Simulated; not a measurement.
# C₂H₉AlOSi: two torsions

A grid of calculations on C2H9AlOSi, SMILES C[CH]([AlH2])O[SiH3], to see where the energy is lowest and how it rises around there.

The runs use an electronic-structure code; RKS B3LYP-D4/def2-SVP.

## 1. The starting structure

SMILES `C[CH]([AlH2])O[SiH3]`, 14 atoms, charge 0, spin multiplicity 1.

Atoms are counted from 1 here; the program's logs count them from 0.

Bond lengths: C1–C2 1.508 Å, C1–H6 1.111 Å, C1–H7 1.114 Å, C1–H8 1.109 Å, C2–Al3 1.981 Å, C2–O4 1.546 Å, C2–H9 1.112 Å, Al3–O4 1.980 Å, Al3–H10 1.600 Å, Al3–H11 1.602 Å, O4–Si5 1.710 Å, Si5–H12 1.503 Å, Si5–H13 1.499 Å, Si5–H14 1.501 Å. Angles: C2–C1–H6 108.3°, C2–C1–H7 113.5°, C2–C1–H8 112.0°, H6–C1–H7 107.2°, H6–C1–H8 107.3°, H7–C1–H8 108.2°, C1–C2–Al3 126.7°, C1–C2–O4 110.3°, C1–C2–H9 112.9°, Al3–C2–O4 67.0°, Al3–C2–H9 118.6°, O4–C2–H9 107.2°, C2–Al3–O4 45.9°, C2–Al3–H10 118.4°, C2–Al3–H11 118.4°, O4–Al3–H10 110.5°, O4–Al3–H11 110.0°, H10–Al3–H11 123.2° and more.

Coordinates:

```xyz
14

C    -1.4201    1.0807    0.6170
C    -0.1582    0.2833    0.8307
Al    1.7012    0.9192    0.5844
O     0.4481   -0.1358   -0.5282
Si    0.1128   -1.6415   -1.2653
H    -1.7989    1.4068    1.6088
H    -2.2347    0.5000    0.1278
H    -1.2368    1.9949    0.0169
H    -0.3289   -0.6462    1.4158
H     1.9304    2.3695   -0.0520
H     2.8989   -0.0138    1.0961
H     0.5196   -2.7574   -0.3439
H     0.9134   -1.6673   -2.5320
H    -1.3597   -1.7216   -1.5470
```

This geometry comes from a loose relaxation at PBE in a small basis, which is not shown.

## 2. Relaxing the molecule

Contents of input.yaml:

```yaml
crystal:
  periodic: [false, false, false]
  atoms:
    - { symbol: C, position_ang: [-1.420073, 1.08074, 0.61704] }
    - { symbol: C, position_ang: [-0.158225, 0.283285, 0.830679] }
    - { symbol: Al, position_ang: [1.701218, 0.919195, 0.584374] }
    - { symbol: O, position_ang: [0.44811, -0.13577, -0.528157] }
    - { symbol: Si, position_ang: [0.112757, -1.641466, -1.265325] }
    - { symbol: H, position_ang: [-1.798905, 1.40685, 1.608819] }
    - { symbol: H, position_ang: [-2.234692, 0.499965, 0.12775] }
    - { symbol: H, position_ang: [-1.236764, 1.994852, 0.016871] }
    - { symbol: H, position_ang: [-0.328874, -0.646235, 1.415845] }
    - { symbol: H, position_ang: [1.930412, 2.369476, -0.051982] }
    - { symbol: H, position_ang: [2.898856, -0.013834, 1.096139] }
    - { symbol: H, position_ang: [0.519599, -2.757432, -0.343937] }
    - { symbol: H, position_ang: [0.9134, -1.66734, -2.532043] }
    - { symbol: H, position_ang: [-1.35972, -1.721586, -1.546975] }
basis:
  gaussian: { orbitals: def2-SVP }
hamiltonian:
  xc: { name: B3LYP }
  dispersion: d4
output:
  forces: true
relax:
  f_tol: 0.003
  max_steps: 120
```

Launch:

```
dft run input.yaml --threads 1 --pin off --max-ram 2560MiB --backend cpu --events-out ev --progress --plain --runs-dir out
```

Output:

```text
Warning: RAYON_NUM_THREADS=1 ignored (pool sized by the plan → 1); use --threads N
The last accepted step is kept in <dir> (removed where the run ends without a failure and the disk answers)
Engine: dft, x86_64-unknown-linux-gnu
Functional definition: B3LYP
  parameter a0 = 0.2
  parameter ax = 0.72
  parameter ac = 0.81
  exchange = (1 - a0 - ax)*slater_x + ax*b88_x + a0*exact_x
  correlation = (1 - ac)*vwn_rpa_c + ac*lyp_c
1308 factors; integrals over basis functions are off by at most 4.4e-4 eV
mean field evaluation 1: about -18729.1275 eV, gradient 5.4e1 eV
mean field evaluation 2: about -18719.1578 eV, gradient 8.7e1 eV
mean field evaluation 4: about -18736.0127 eV, gradient 5.4e0 eV
mean field evaluation 8: about -18736.0889 eV, gradient 4.2e-2 eV
mean field -18736.08890844 eV, -688.5385676078 hartree, gradient 1.3e-5 eV, S^2 0.000000; 0 other end points of the search recorded, 0 dependent functions left out
the calculation of the forces begins
reference -18736.08921149 eV, -688.5385787447 hartree; 28, 28 occupied and 95, 95 virtual orbitals, 1308 factors
relax step   1: F+E_penalty+E_count = -18736.59163326 eV  Δ(F+E_penalty+E_count) = +0.000e0 eV  max|allowed force component| = 3.203e-1 eV/Å  Δτ_max = 0.0000 Å  (25 SCF iters, accepted)
these checks for a lower state are left out or cut short: starts, cluster_reference, orbital_swaps, neighbouring_geometries, increment
1308 factors; integrals over basis functions are off by at most 4.2e-4 eV
mean field evaluation 16: about -18736.0886 eV, gradient 1.1e0 eV
mean field -18736.10473801 eV, -688.5391493339 hartree, gradient 7.4e-5 eV, S^2 0.000000; 0 other end points of the search recorded, 0 dependent functions left out
the calculation of the forces begins
reference -18736.10504043 eV, -688.5391604476 hartree; 28, 28 occupied and 95, 95 virtual orbitals, 1308 factors
relax step   2: F+E_penalty+E_count = -18736.60864272 eV  Δ(F+E_penalty+E_count) = -1.701e-2 eV  max|allowed force component| = 1.736e-1 eV/Å  Δτ_max = 0.0171 Å  (27 SCF iters, accepted)
these checks for a lower state are left out or cut short: starts, cluster_reference, orbital_swaps, neighbouring_geometries, increment
1308 factors; integrals over basis functions are off by at most 4.2e-4 eV
mean field -18736.10649920 eV, -688.5392140564 hartree, gradient 7.3e-5 eV, S^2 0.000000; 0 other end points of the search recorded, 0 dependent functions left out
the calculation of the forces begins
reference -18736.10680142 eV, -688.5392251627 hartree; 28, 28 occupied and 95, 95 virtual orbitals, 1308 factors
relax step   3: F+E_penalty+E_count = -18736.61123449 eV  Δ(F+E_penalty+E_count) = -2.592e-3 eV  max|allowed force component| = 5.287e-2 eV/Å  Δτ_max = 0.0101 Å  (27 SCF iters, accepted)
[... from here on, the SCF cycles and remarks between the steps are left out ...]
relax step   4: F+E_penalty+E_count = -18736.60738038 eV  Δ(F+E_penalty+E_count) = +3.854e-3 eV  max|allowed force component| = 2.265e-1 eV/Å  Δτ_max = 0.0538 Å  (25 SCF iters, rejected (line search))
relax step   5: F+E_penalty+E_count = -18736.61240307 eV  Δ(F+E_penalty+E_count) = -1.169e-3 eV  max|allowed force component| = 3.513e-2 eV/Å  Δτ_max = 0.0265 Å  (26 SCF iters, accepted)
relax step   6: F+E_penalty+E_count = -18736.61283694 eV  Δ(F+E_penalty+E_count) = -4.339e-4 eV  max|allowed force component| = 7.126e-2 eV/Å  Δτ_max = 0.0587 Å  (23 SCF iters, accepted)
relax step   7: F+E_penalty+E_count = -18736.61338913 eV  Δ(F+E_penalty+E_count) = -5.522e-4 eV  max|allowed force component| = 5.332e-2 eV/Å  Δτ_max = 0.0227 Å  (26 SCF iters, accepted)
relax step   8: F+E_penalty+E_count = -18736.61355385 eV  Δ(F+E_penalty+E_count) = -1.647e-4 eV  max|allowed force component| = 3.101e-2 eV/Å  Δτ_max = 0.0235 Å  (26 SCF iters, accepted)
relax step   9: F+E_penalty+E_count = -18736.61384909 eV  Δ(F+E_penalty+E_count) = -2.952e-4 eV  max|allowed force component| = 1.992e-2 eV/Å  Δτ_max = 0.0180 Å  (22 SCF iters, accepted)
relax step  10: F+E_penalty+E_count = -18736.61408099 eV  Δ(F+E_penalty+E_count) = -2.319e-4 eV  max|allowed force component| = 1.872e-2 eV/Å  Δτ_max = 0.0379 Å  (26 SCF iters, accepted)
relax step  11: F+E_penalty+E_count = -18736.61421236 eV  Δ(F+E_penalty+E_count) = -1.314e-4 eV  max|allowed force component| = 2.730e-2 eV/Å  Δτ_max = 0.0347 Å  (26 SCF iters, accepted)
relax step  12: F+E_penalty+E_count = -18736.61432903 eV  Δ(F+E_penalty+E_count) = -1.167e-4 eV  max|allowed force component| = 2.786e-2 eV/Å  Δτ_max = 0.0289 Å  (25 SCF iters, accepted)
relax step  13: F+E_penalty+E_count = -18736.61445733 eV  Δ(F+E_penalty+E_count) = -1.283e-4 eV  max|allowed force component| = 2.540e-2 eV/Å  Δτ_max = 0.0356 Å  (26 SCF iters, accepted)
relax step  14: F+E_penalty+E_count = -18736.61455638 eV  Δ(F+E_penalty+E_count) = -9.905e-5 eV  max|allowed force component| = 2.341e-2 eV/Å  Δτ_max = 0.0378 Å  (26 SCF iters, accepted)
relax step  15: F+E_penalty+E_count = -18736.61459584 eV  Δ(F+E_penalty+E_count) = -3.946e-5 eV  max|allowed force component| = 2.207e-2 eV/Å  Δτ_max = 0.0246 Å  (22 SCF iters, accepted)
relax step  16: F+E_penalty+E_count = -18736.61463663 eV  Δ(F+E_penalty+E_count) = -4.079e-5 eV  max|allowed force component| = 1.881e-2 eV/Å  Δτ_max = 0.0144 Å  (22 SCF iters, accepted)
relax step  17: F+E_penalty+E_count = -18736.61467359 eV  Δ(F+E_penalty+E_count) = -3.697e-5 eV  max|allowed force component| = 7.941e-3 eV/Å  Δτ_max = 0.0062 Å  (19 SCF iters, accepted)
relax step  18: F+E_penalty+E_count = -18736.61468758 eV  Δ(F+E_penalty+E_count) = -1.398e-5 eV  max|allowed force component| = 3.971e-3 eV/Å  Δτ_max = 0.0038 Å  (19 SCF iters, accepted)
relax step  19: F+E_penalty+E_count = -18736.61469395 eV  Δ(F+E_penalty+E_count) = -6.376e-6 eV  max|allowed force component| = 2.791e-3 eV/Å  Δτ_max = 0.0066 Å  (22 SCF iters, accepted)
relax step  20: F+E_penalty+E_count = -18736.61470390 eV  Δ(F+E_penalty+E_count) = -9.945e-6 eV  max|allowed force component| = 3.052e-3 eV/Å  Δτ_max = 0.0154 Å  (22 SCF iters, accepted)
relax step  21: F+E_penalty+E_count = -18736.61471398 eV  Δ(F+E_penalty+E_count) = -1.009e-5 eV  max|allowed force component| = 6.707e-3 eV/Å  Δτ_max = 0.0212 Å  (23 SCF iters, accepted)
relax step  22: F+E_penalty+E_count = -18736.61472010 eV  Δ(F+E_penalty+E_count) = -6.120e-6 eV  max|allowed force component| = 7.561e-3 eV/Å  Δτ_max = 0.0111 Å  (23 SCF iters, accepted)
relax step  23: F+E_penalty+E_count = -18736.61472339 eV  Δ(F+E_penalty+E_count) = -3.290e-6 eV  max|allowed force component| = 6.065e-3 eV/Å  Δτ_max = 0.0124 Å  (23 SCF iters, accepted)
relax step  24: F+E_penalty+E_count = -18736.61472607 eV  Δ(F+E_penalty+E_count) = -2.679e-6 eV  max|allowed force component| = 4.615e-3 eV/Å  Δτ_max = 0.0022 Å  (20 SCF iters, accepted)
these checks for a lower state are left out or cut short: starts, cluster_reference, orbital_swaps, neighbouring_geometries, increment
1308 factors; integrals over basis functions are off by at most 3.9e-4 eV
mean field -18736.11075042 eV, -688.5393702859 hartree, gradient 2.6e-5 eV, S^2 0.000000; 0 other end points of the search recorded, 0 dependent functions left out
the calculation of the forces begins
reference -18736.11105399 eV, -688.5393814420 hartree; 28, 28 occupied and 95, 95 virtual orbitals, 1308 factors
relax step  25: F+E_penalty+E_count = -18736.61472901 eV  Δ(F+E_penalty+E_count) = -2.938e-6 eV  max|allowed force component| = 2.487e-3 eV/Å  Δτ_max = 0.0023 Å  (19 SCF iters, accepted)
1308 factors; integrals over basis functions are off by at most 3.9e-4 eV
mean field -18736.11075042 eV, -688.5393702859 hartree, gradient 2.6e-5 eV, S^2 0.000000; 1 other end points of the search recorded, 0 dependent functions left out
the calculation of the forces begins
reference -18736.11105399 eV, -688.5393814420 hartree; 28, 28 occupied and 95, 95 virtual orbitals, 1308 factors
Total energy: -18736.61503258 eV, -688.5579023135 hartree
Atom 0 at    -1.403183     1.002120     0.642191 Å, force    -0.000251    -0.000039    -0.000640 eV/Å
Atom 1 at    -0.103415     0.282125     0.895544 Å, force     0.000508    -0.000375     0.000220 eV/Å
Atom 2 at     1.712768     0.963575     0.548641 Å, force    -0.001116    -0.000727    -0.000562 eV/Å
Atom 3 at     0.508168    -0.217879    -0.431971 Å, force     0.000617    -0.001555    -0.000172 eV/Å
Atom 4 at     0.067467    -1.607826    -1.293082 Å, force    -0.002168     0.002487    -0.001175 eV/Å
Atom 5 at    -1.777841     1.389390     1.604609 Å, force     0.000207    -0.000147    -0.000153 eV/Å
Atom 6 at    -2.192348     0.351866     0.221685 Å, force     0.000153     0.000240     0.000090 eV/Å
Atom 7 at    -1.272037     1.863554    -0.031326 Å, force    -0.000110    -0.000298     0.000323 eV/Å
Atom 8 at    -0.227960    -0.606092     1.535481 Å, force     0.000063     0.000465    -0.000197 eV/Å
Atom 9 at     1.865355     2.363440    -0.180291 Å, force    -0.000065    -0.000358     0.000129 eV/Å
Atom 10 at     2.954120     0.159758     1.122651 Å, force    -0.000022     0.000145     0.000056 eV/Å
Atom 11 at     0.114282    -2.783462    -0.379417 Å, force     0.000763     0.001693    -0.001601 eV/Å
Atom 12 at     1.052787    -1.742561    -2.396136 Å, force     0.000203    -0.000985     0.002039 eV/Å
Atom 13 at    -1.311065    -1.447309    -1.829480 Å, force     0.001218    -0.000547     0.001642 eV/Å
Dipole moment:    -0.433889    -0.329907    -0.083262 e Å
```

It took 4.2 min on 1 thread of Intel Xeon at 2.70GHz, shared host; peak memory 0.31 GiB.

Step by step: (the energy doesn't fall at every step)

| step | energy from step 1 (eV) | largest force component (eV/Å) |
| --- | --- | --- |
| 1 | 0.0000 | 0.3203 |
| 2 | -0.0170 | 0.1736 |
| 3 | -0.0196 | 0.0529 |
| 4 | -0.0157 | 0.2265 |
| 5 | -0.0208 | 0.0351 |
| 6 | -0.0212 | 0.0713 |
| 7 | -0.0218 | 0.0533 |
| 8 | -0.0219 | 0.0310 |
| 9 | -0.0222 | 0.0199 |
| 10 | -0.0224 | 0.0187 |
| 11 | -0.0226 | 0.0273 |
| 12 | -0.0227 | 0.0279 |
| 13 | -0.0228 | 0.0254 |
| 14 | -0.0229 | 0.0234 |
| 15 | -0.0230 | 0.0221 |
| 16 | -0.0230 | 0.0188 |
| 17 | -0.0230 | 0.0079 |
| 18 | -0.0231 | 0.0040 |
| 19 | -0.0231 | 0.0028 |
| 20 | -0.0231 | 0.0031 |
| 21 | -0.0231 | 0.0067 |
| 22 | -0.0231 | 0.0076 |
| 23 | -0.0231 | 0.0061 |
| 24 | -0.0231 | 0.0046 |
| 25 | -0.0231 | 0.0025 |

Close pairs (by a distance rule), those that changed most:

| bond | before (Å) | after (Å) | change (Å) |
| --- | --- | --- | --- |
| Al3–O4 | 1.980 | 1.952 | -0.029 |
| O4–Si5 | 1.710 | 1.693 | -0.016 |
| Al3–H11 | 1.602 | 1.586 | -0.016 |
| Al3–H10 | 1.600 | 1.586 | -0.015 |
| Si5–H12 | 1.503 | 1.490 | -0.014 |
| Si5–H13 | 1.499 | 1.485 | -0.014 |
| Si5–H14 | 1.501 | 1.488 | -0.013 |
| C2–Al3 | 1.981 | 1.971 | -0.010 |

[end of part 1 of 2]
